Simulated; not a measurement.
# SiBH5SO: two torsions

How does the energy of BH5OSSi, SMILES [SiH3]OBS change over two coordinates at once? A grid of runs gives the map.

Computed with an electronic-structure code. Level: RKS PBE0-D4/def2-TZVP.

### Step 1. The system as given

SMILES `[SiH3]OBS`, 9 atoms, charge 0, spin multiplicity 1.

Atoms are counted from 1 here; the program's logs count them from 0.

Bond lengths: Si1–O2 1.686 Å, Si1–H5 1.499 Å, Si1–H6 1.507 Å, Si1–H7 1.499 Å, O2–B3 1.361 Å, B3–S4 1.818 Å, B3–H8 1.217 Å, S4–H9 1.365 Å. Angles: O2–Si1–H5 107.9°, O2–Si1–H6 111.3°, O2–Si1–H7 107.7°, H5–Si1–H6 109.6°, H5–Si1–H7 110.6°, H6–Si1–H7 109.6°, Si1–O2–B3 142.2°, O2–B3–S4 126.1°, O2–B3–H8 119.0°, S4–B3–H8 114.9°, B3–S4–H9 98.2°.

Coordinates:

| atom | x (Å) | y (Å) | z (Å) |
| --- | --- | --- | --- |
| Si1 | -1.0872 | 0.7773 | 0.4399 |
| O2 | -0.4010 | -0.7456 | 0.2122 |
| B3 | 0.7246 | -1.3603 | -0.2428 |
| S4 | 2.1908 | -0.5355 | -0.9323 |
| H5 | -1.2869 | 0.9767 | 1.9121 |
| H6 | -0.1982 | 1.8661 | -0.1030 |
| H7 | -2.4023 | 0.7957 | -0.2789 |
| H8 | 0.7918 | -2.5746 | -0.1993 |
| H9 | 1.7568 | 0.7540 | -0.8250 |

This geometry comes from a loose relaxation at PBE in a small basis, which is not shown.

### Step 2. Geometry optimisation

Input file input.yaml:

```yaml
crystal:
  periodic: [false, false, false]
  atoms:
    - { symbol: Si, position_ang: [-1.087247, 0.777264, 0.439869] }
    - { symbol: O, position_ang: [-0.401026, -0.745609, 0.212168] }
    - { symbol: B, position_ang: [0.724552, -1.360257, -0.242768] }
    - { symbol: S, position_ang: [2.190789, -0.535526, -0.932313] }
    - { symbol: H, position_ang: [-1.286884, 0.976699, 1.912124] }
    - { symbol: H, position_ang: [-0.198233, 1.86613, -0.102969] }
    - { symbol: H, position_ang: [-2.40232, 0.795672, -0.278907] }
    - { symbol: H, position_ang: [0.791771, -2.574619, -0.199349] }
    - { symbol: H, position_ang: [1.756798, 0.754046, -0.824953] }
basis:
  gaussian: { orbitals: def2-TZVP }
hamiltonian:
  xc: pbe0
  dispersion: d4
output:
  forces: true
relax:
  f_tol: 0.003
  max_steps: 120
```

Command:

```console
$ dft run input.yaml --threads 1 --pin off --max-ram 2560MiB --backend cpu --events-out ev --progress --plain --runs-dir out
```

Output, cut to the lines that bear on the results:

```text
Warning: RAYON_NUM_THREADS=1 ignored (pool sized by the plan → 1); use --threads N
[...]
Functional definition: PBE0
[...]
1079 factors; their error is unknown
[...]
mean field -21511.87070442 eV, -790.5466671177 hartree, gradient 6.4e-5 eV, S^2 0.000000; 0 other end points of the search recorded, 0 dependent functions left out
[...]
reference -21511.87073738 eV, -790.5466683291 hartree; 24, 24 occupied and 142, 142 virtual orbitals, 1079 factors
relax step   1: F+E_penalty+E_count = -21512.03249740 eV  Δ(F+E_penalty+E_count) = +0.000e0 eV  max|allowed force component| = 6.643e-1 eV/Å  Δτ_max = 0.0000 Å  (26 SCF iters, accepted)
[...]
relax step   7: F+E_penalty+E_count = -21512.08165789 eV  Δ(F+E_penalty+E_count) = -2.396e-6 eV  max|allowed force component| = 6.738e-3 eV/Å  Δτ_max = 0.0068 Å  (31 SCF iters, accepted)
[...]
relax step   8: F+E_penalty+E_count = -21512.08167973 eV  Δ(F+E_penalty+E_count) = -2.184e-5 eV  max|allowed force component| = 1.077e-3 eV/Å  Δτ_max = 0.0060 Å  (31 SCF iters, accepted)
1079 factors; their error is unknown
[...]
mean field -21511.91817919 eV, -790.5484117835 hartree, gradient 2.6e-5 eV, S^2 0.000000; 1 other end points of the search recorded, 0 dependent functions left out
[...]
reference -21511.91821185 eV, -790.5484129835 hartree; 24, 24 occupied and 142, 142 virtual orbitals, 1079 factors
Total energy: -21512.08171238 eV, -790.5544215174 hartree
Atom 0 at    -1.069009     0.757037     0.432879 Å, force    -0.000187    -0.000296     0.000003 eV/Å
Atom 1 at    -0.403997    -0.733631     0.218760 Å, force    -0.000067    -0.000223    -0.000604 eV/Å
Atom 2 at     0.707972    -1.344589    -0.237295 Å, force    -0.001077     0.000686     0.000431 eV/Å
Atom 3 at     2.161167    -0.516518    -0.921546 Å, force     0.000932    -0.000701    -0.000022 eV/Å
Atom 4 at    -1.264328     0.969762     1.885571 Å, force     0.000173    -0.000231     0.000152 eV/Å
Atom 5 at    -0.187157     1.824718    -0.110450 Å, force     0.000005     0.000043    -0.000025 eV/Å
Atom 6 at    -2.368751     0.781124    -0.276202 Å, force    -0.000030     0.000394     0.000118 eV/Å
Atom 7 at     0.775579    -2.538455    -0.202229 Å, force     0.000637     0.000188     0.000129 eV/Å
Atom 8 at     1.736723     0.754352    -0.806586 Å, force    -0.000388     0.000140    -0.000182 eV/Å
Dipole moment:    -0.187156     0.296754     0.066317 e Å
```

Run time: 44 s. Hardware: 1 thread of INTEL XEON PLATINUM 8581C at 2.10GHz (Emerald Rapids), shared host; peak memory 0.36 GiB.

Energy and force along the way:

| step | energy from step 1 (eV) | largest force component (eV/Å) |
| --- | --- | --- |
| 1 | 0.0000 | 0.6643 |
| 2 | -0.0399 | 0.5270 |
| 3 | -0.0490 | 0.0773 |
| 4 | -0.0491 | 0.0325 |
| 5 | -0.0491 | 0.0135 |
| 6 | -0.0492 | 0.0088 |
| 7 | -0.0492 | 0.0067 |
| 8 | -0.0492 | 0.0011 |

Bond lengths before and after, largest changes first:

| bond | before (Å) | after (Å) | change (Å) |
| --- | --- | --- | --- |
| Si1–O2 | 1.686 | 1.646 | -0.040 |
| B3–H8 | 1.217 | 1.196 | -0.021 |
| S4–H9 | 1.365 | 1.345 | -0.020 |
| Si1–H6 | 1.507 | 1.488 | -0.019 |
| Si1–H7 | 1.499 | 1.481 | -0.018 |
| Si1–H5 | 1.499 | 1.481 | -0.018 |
| O2–B3 | 1.361 | 1.348 | -0.013 |
| B3–S4 | 1.818 | 1.807 | -0.011 |

### Step 3. The grid

- dihedral O2–B3–S4–H9: 10 values from −180 to 144 °, periodic
- dihedral Si1–O2–B3–S4: 10 values from −180 to 144 °, periodic

Nothing else is relaxed (all other coordinates rigid). Energies count from the relaxed molecule at the same level. Points are written as (first, second).

Below, 3 of the grid's runs; all are launched alike.

### Step 4. Point (0°, 36°)

Input file input.yaml:

```yaml
crystal:
  periodic: [false, false, false]
  atoms:
    - { symbol: Si, position_ang: [-1.069009, 0.757037, 0.432879] }
    - { symbol: O, position_ang: [-0.403997, -0.733631, 0.21876] }
    - { symbol: B, position_ang: [0.707972, -1.344589, -0.237295] }
    - { symbol: S, position_ang: [2.39696, -0.724722, -0.067705] }
    - { symbol: H, position_ang: [-1.264328, 0.969762, 1.885571] }
    - { symbol: H, position_ang: [-0.187157, 1.824718, -0.11045] }
    - { symbol: H, position_ang: [-2.368751, 0.781124, -0.276202] }
    - { symbol: H, position_ang: [0.60788, -2.390404, -0.809458] }
    - { symbol: H, position_ang: [2.124081, 0.413362, 0.594702] }
basis:
  gaussian: { orbitals: def2-TZVP }
hamiltonian:
  xc: pbe0
  dispersion: d4
output:
  forces: true
```

Command:

```console
$ dft run input.yaml --threads 1 --pin off --max-ram 2560MiB --backend cpu --events-out ev --progress --plain --runs-dir out
```

Output, cut to the lines that bear on the results:

```text
Warning: RAYON_NUM_THREADS=1 ignored (pool sized by the plan → 1); use --threads N
[...]
[... 1 set-up line as earlier in the session ...]
[...]
1079 factors; their error is unknown
[...]
mean field -21511.88114903 eV, -790.5470509500 hartree, gradient 6.5e-5 eV, S^2 0.000000; 0 other end points of the search recorded, 0 dependent functions left out
[...]
reference -21511.88118232 eV, -790.5470521735 hartree; 24, 24 occupied and 142, 142 virtual orbitals, 1079 factors
Total energy: -21512.04289287 eV, -790.5529949266 hartree
Atom 0 at    -1.069009     0.757037     0.432879 Å, force     0.021851    -0.034309     0.094266 eV/Å
Atom 1 at    -0.403997    -0.733631     0.218760 Å, force     0.031315     0.112733    -0.157846 eV/Å
Atom 2 at     0.707972    -1.344589    -0.237295 Å, force    -0.022417    -0.024737    -0.006781 eV/Å
Atom 3 at     2.396960    -0.724722    -0.067705 Å, force    -0.057347     0.024708    -0.009271 eV/Å
Atom 4 at    -1.264328     0.969762     1.885571 Å, force    -0.032643     0.022231     0.021194 eV/Å
Atom 5 at    -0.187157     1.824718    -0.110450 Å, force     0.033758    -0.058390    -0.002168 eV/Å
Atom 6 at    -2.368751     0.781124    -0.276202 Å, force    -0.011606     0.004915     0.007954 eV/Å
Atom 7 at     0.607880    -2.390404    -0.809458 Å, force     0.041114    -0.054303     0.049345 eV/Å
Atom 8 at     2.124081     0.413362     0.594702 Å, force    -0.004025     0.007153     0.003308 eV/Å
Dipole moment:    -0.154574     0.280653     0.092579 e Å
```

It took 4.6 s on 1 thread of INTEL XEON PLATINUM 8581C at 2.10GHz (Emerald Rapids), shared host; peak memory 0.34 GiB.

On the map this point reads 3.7 kJ/mol.

### Step 5. Point (0°, −180°)

Input file input.yaml:

```yaml
crystal:
  periodic: [false, false, false]
  atoms:
    - { symbol: Si, position_ang: [-1.069009, 0.757037, 0.432879] }
    - { symbol: O, position_ang: [-0.403997, -0.733631, 0.21876] }
    - { symbol: B, position_ang: [0.707972, -1.344589, -0.237295] }
    - { symbol: S, position_ang: [0.993318, -3.128745, -0.269543] }
    - { symbol: H, position_ang: [-1.264328, 0.969762, 1.885571] }
    - { symbol: H, position_ang: [-0.187157, 1.824718, -0.11045] }
    - { symbol: H, position_ang: [-2.368751, 0.781124, -0.276202] }
    - { symbol: H, position_ang: [1.606096, -0.680716, -0.665973] }
    - { symbol: H, position_ang: [-0.175645, -3.525388, 0.264012] }
basis:
  gaussian: { orbitals: def2-TZVP }
hamiltonian:
  xc: pbe0
  dispersion: d4
output:
  forces: true
```

Command:

```console
$ dft run input.yaml --threads 1 --pin off --max-ram 2560MiB --backend cpu --events-out ev --progress --plain --runs-dir out
```

Output, cut to the lines that bear on the results:

```text
Warning: RAYON_NUM_THREADS=1 ignored (pool sized by the plan → 1); use --threads N
[...]
[... 1 set-up line as earlier in the session ...]
[...]
1079 factors; their error is unknown
[...]
mean field -21511.94471848 eV, -790.5493870843 hartree, gradient 1.2e-5 eV, S^2 0.000000; 0 other end points of the search recorded, 0 dependent functions left out
[...]
reference -21511.94475182 eV, -790.5493883096 hartree; 24, 24 occupied and 142, 142 virtual orbitals, 1079 factors
Total energy: -21512.09343988 eV, -790.5548524950 hartree
Atom 0 at    -1.069009     0.757037     0.432879 Å, force     0.125288     0.062980    -0.063136 eV/Å
Atom 1 at    -0.403997    -0.733631     0.218760 Å, force    -0.135322    -0.460332     0.084037 eV/Å
Atom 2 at     0.707972    -1.344589    -0.237295 Å, force     0.065551     0.301202    -0.044688 eV/Å
Atom 3 at     0.993318    -3.128745    -0.269543 Å, force    -0.149796     0.197401     0.056487 eV/Å
Atom 4 at    -1.264328     0.969762     1.885571 Å, force    -0.026549    -0.020061     0.014328 eV/Å
Atom 5 at    -0.187157     1.824718    -0.110450 Å, force     0.018078    -0.058654    -0.001907 eV/Å
Atom 6 at    -2.368751     0.781124    -0.276202 Å, force    -0.025524    -0.018656     0.013795 eV/Å
Atom 7 at     1.606096    -0.680716    -0.665973 Å, force     0.149548    -0.041544    -0.066616 eV/Å
Atom 8 at    -0.175645    -3.525388     0.264012 Å, force    -0.021274     0.037665     0.007701 eV/Å
Dipole moment:    -0.229697     0.164078     0.092554 e Å
```

Wall time 4.6 s (1 thread of INTEL XEON PLATINUM 8581C at 2.10GHz (Emerald Rapids), shared host); peak memory 0.34 GiB.

Energy on the map's scale: −1.1 kJ/mol.

### Step 6. The run at (−108°, −36°)

Input file input.yaml:

```yaml
crystal:
  periodic: [false, false, false]
  atoms:
    - { symbol: Si, position_ang: [-1.069009, 0.757037, 0.432879] }
    - { symbol: O, position_ang: [-0.403997, -0.733631, 0.21876] }
    - { symbol: B, position_ang: [0.707972, -1.344589, -0.237295] }
    - { symbol: S, position_ang: [1.704669, -0.806923, -1.645551] }
    - { symbol: H, position_ang: [-1.264328, 0.969762, 1.885571] }
    - { symbol: H, position_ang: [-0.187157, 1.824718, -0.11045] }
    - { symbol: H, position_ang: [-2.368751, 0.781124, -0.276202] }
    - { symbol: H, position_ang: [1.100232, -2.331912, 0.312654] }
    - { symbol: H, position_ang: [1.36116, -1.776179, -2.512168] }
basis:
  gaussian: { orbitals: def2-TZVP }
hamiltonian:
  xc: pbe0
  dispersion: d4
output:
  forces: true
```

Command:

```console
$ dft run input.yaml --threads 1 --pin off --max-ram 2560MiB --backend cpu --events-out ev --progress --plain --runs-dir out
```

Output, cut to the lines that bear on the results:

```text
Warning: RAYON_NUM_THREADS=1 ignored (pool sized by the plan → 1); use --threads N
[...]
[... 1 set-up line as earlier in the session ...]
[...]
1079 factors; their error is unknown
[...]
mean field -21511.36371920 eV, -790.5280357546 hartree, gradient 6.7e-5 eV, S^2 0.000000; 0 other end points of the search recorded, 0 dependent functions left out
[...]
reference -21511.36375319 eV, -790.5280370035 hartree; 24, 24 occupied and 142, 142 virtual orbitals, 1079 factors
Total energy: -21511.52127866 eV, -790.5338259580 hartree
Atom 0 at    -1.069009     0.757037     0.432879 Å, force    -0.109978     0.302407    -0.227521 eV/Å
Atom 1 at    -0.403997    -0.733631     0.218760 Å, force     0.751379    -0.083464     0.086194 eV/Å
Atom 2 at     0.707972    -1.344589    -0.237295 Å, force    -0.754710    -0.824081     0.587844 eV/Å
Atom 3 at     1.704669    -0.806923    -1.645551 Å, force     0.400105     1.104290    -1.026698 eV/Å
Atom 4 at    -1.264328     0.969762     1.885571 Å, force    -0.003138    -0.035224     0.013985 eV/Å
Atom 5 at    -0.187157     1.824718    -0.110450 Å, force     0.001952    -0.077370     0.034722 eV/Å
Atom 6 at    -2.368751     0.781124    -0.276202 Å, force    -0.034817    -0.017548     0.035101 eV/Å
Atom 7 at     1.100232    -2.331912     0.312654 Å, force    -0.305521    -0.146499     0.133305 eV/Å
Atom 8 at     1.361160    -1.776179    -2.512168 Å, force     0.054728    -0.222511     0.363069 eV/Å
Dipole moment:    -0.188459     0.009953     0.012346 e Å
```

Run time: 4.7 s. Hardware: 1 thread of INTEL XEON PLATINUM 8581C at 2.10GHz (Emerald Rapids), shared host; peak memory 0.34 GiB.

On the map this point reads 54 kJ/mol.

### Step 7. The map

100 points were computed. Energies in kJ/mol, from the relaxed molecule at the same level:

```csv
"dihedral Si1–O2–B3–S4 (°) ↓, dihedral O2–B3–S4–H9 (°) →",−180,−144,−108,−72,−36,0,36,72,108,144
144,8,27,59,57,22,3,22,57,57,24
108,15,34,68,66,30,11,30,66,65,31
72,14,31,65,64,29,11,29,64,64,31
36,6,22,54,54,21,4,21,54,54,23
0,2,18,49,49,17,0,17,49,49,18
−36,6,23,54,54,21,3,21,54,54,22
−72,14,31,64,64,29,10,29,64,65,31
−108,15,32,65,66,30,11,30,66,68,34
−144,9,25,57,57,23,4,22,58,60,27
−180,4,21,53,52,17,−1,18,52,53,21
```

On the same grid, largest force on an atom (eV/Å):

| dihedral Si1–O2–B3–S4 (°) ↓, dihedral O2–B3–S4–H9 (°) → | −180 | −144 | −108 | −72 | −36 | 0 | 36 | 72 | 108 | 144 |
| --- | --- | --- | --- | --- | --- | --- | --- | --- | --- | --- |
| 144 | 0.84 | 1.02 | 1.52 | 1.26 | 0.59 | 0.46 | 0.60 | 1.31 | 1.43 | 0.99 |
| 108 | 0.79 | 1.01 | 1.57 | 1.17 | 0.58 | 0.40 | 0.52 | 1.25 | 1.46 | 0.95 |
| 72 | 0.72 | 1.00 | 1.57 | 1.21 | 0.56 | 0.35 | 0.51 | 1.25 | 1.52 | 0.94 |
| 36 | 0.64 | 0.98 | 1.55 | 1.24 | 0.54 | 0.20 | 0.51 | 1.28 | 1.56 | 0.96 |
| 0 | 0.59 | 0.97 | 1.55 | 1.27 | 0.56 | 0.00 | 0.56 | 1.27 | 1.55 | 0.98 |
| −36 | 0.64 | 0.96 | 1.56 | 1.27 | 0.52 | 0.19 | 0.54 | 1.24 | 1.55 | 0.98 |
| −72 | 0.72 | 0.94 | 1.52 | 1.24 | 0.51 | 0.36 | 0.56 | 1.20 | 1.57 | 1.00 |
| −108 | 0.80 | 0.95 | 1.46 | 1.25 | 0.52 | 0.43 | 0.61 | 1.17 | 1.57 | 1.01 |
| −144 | 0.84 | 0.99 | 1.43 | 1.31 | 0.61 | 0.47 | 0.60 | 1.26 | 1.52 | 1.02 |
| −180 | 0.85 | 1.03 | 1.47 | 1.32 | 0.63 | 0.49 | 0.63 | 1.33 | 1.47 | 1.03 |

Energy (kJ/mol) at eleven even steps along the easiest path on the interpolated surface, from its minimum near (0°, −180°): −1, 0, 3, 7, 10, 12, 11, 7, 4, 1, 0.

### Step 8. Summary of results

```
                       quantity                                                                value
                   lowest point                                             (0°, −180°), −1.1 kJ/mol
         highest computed point                            (108°, −108°), 69 kJ/mol above the lowest
largest force on an atom (eV/Å)  0.00 at (0°, 0°) to 1.57 at (−108°, 108°); 0.49 at the lowest point
        time for the whole task                                     8.9 min on 1 thread, shared host
```

What this shows: The lowest computed point is at (0°, −180°), −1.1 kJ/mol from the relaxed molecule at the same level. There are further wells near (0°, 0°) (1.1 kJ/mol above the lowest at that grid point); (−180°, 0°) (3.4 kJ/mol above the lowest at that grid point); (−180°, −180°) (6 kJ/mol above the lowest at that grid point). The highest computed point, (108°, −108°), lies 69 kJ/mol above the lowest. On the interpolated surface the easiest way out of the lowest well to the well at (0°, 0°) passes a barrier of about 13 kJ/mol. Round the minimum the two coordinates are nearly uncoupled.
